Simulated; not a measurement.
# Al3Cu2: the cost of one run

Program: an electronic-structure code. Level of theory: DFT PBE, scalar-relativistic, plane waves, PAW, unless a step names another level. These are calculated values, not measurements.

1 further run of the same task is left out (set aside as unsound or not needed).

### Step 1. The structure to begin with

The structure is trigonal, space group P-3m1 (No. 164). Conventional cell: a = 4.143 Å, b = 4.143 Å, c = 5.040 Å, α = 90.00°, β = 90.00°, γ = 120.00°. Al (site symmetry -3m) has 6 Cu at 2.52 Å as nearest neighbours. Around Al (site symmetry 3m) lie 5 Cu at 2.46 to 2.58 Å and 3 Al at 2.82 Å. Around Cu (site symmetry 3m) lie 8 Al at 2.46 to 2.58 Å.

Structure file:

```xyz
5
Lattice="4.1430 0.0000 0.0000 -2.0715 3.5879 0.0000 0.0000 0.0000 5.0400" Properties=species:S:1:pos:R:3 pbc="T T T"
Al    0.0000    0.0000    0.0000
Al    0.0000    2.3920    3.2695
Al    2.0715    1.1960    1.7705
Cu    0.0000    2.3920    0.8047
Cu    2.0715    1.1960    4.2353
```

The cell was relaxed beforehand at this level, from a database cell with other species swapped in; it is a trial structure. At a tolerance of 0.05 Å it has space group P-3m1 (No. 164); it has 14.98 Å³/atom, an uncorrected energy of -0.16 eV/atom over the elements.

### Step 2. Static run: bands, density of states and charges

input.yaml

```yaml
crystal:
  lattice:
    - [4.1429942828, 0.0, 0.0]
    - [-2.0714971414, 3.5879382967, 0.0]
    - [0.0, 0.0, 5.0399715879]
  atoms:
    - { symbol: Al, position: [0.0, 0.0, 0.0] }
    - { symbol: Al, position: [0.3333333333, 0.6666666667, 0.6487161561] }
    - { symbol: Al, position: [0.6666666667, 0.3333333333, 0.3512838439] }
    - { symbol: Cu, position: [0.3333333333, 0.6666666667, 0.159666312] }
    - { symbol: Cu, position: [0.6666666667, 0.3333333333, 0.840333688] }
basis:
  ecutwfc: 420
kpoints:
  mp_grid: { grid: [12, 12, 8] }
  band_path:
    path:
      - [[0.0, 0.0, 0.0], [0.5, 0.0, 0.0], [0.33333333, 0.33333333, 0.0], [0.0, 0.0, 0.0], [0.0, 0.0, 0.5], [0.5, 0.0, 0.5], [0.33333333, 0.33333333, 0.5], [0.0, 0.0, 0.5]]
      - [[0.5, 0.0, 0.5], [0.5, 0.0, 0.0]]
      - [[0.33333333, 0.33333333, 0.5], [0.33333333, 0.33333333, 0.0]]
    npoints: 14
hamiltonian:
  xc: pbe
scf:
  occupations: { method: gaussian, width: 0.1 }
  n_extra_bands: 12
output:
  forces: true
  stress: true
  eigenvalues: true
  populations: true
  dos: { projected: true, de: 0.02, nscf_kmesh: { grid: [15, 15, 10] } }
  bader: true
  write_density: true
  write_potential: true
  elf: true
  volumetric_format: npy
```

On the command line:

```bash
$ dft run input.yaml --threads 1 --pin off --max-ram 2560MiB --backend cpu --events-out ev --progress --plain --runs-dir out
```

**Question.** How long does this run take on 1 thread of Arm Neoverse V2, shared host, and how much memory does it need?

About 90 s, with a peak of 0.62 GiB.
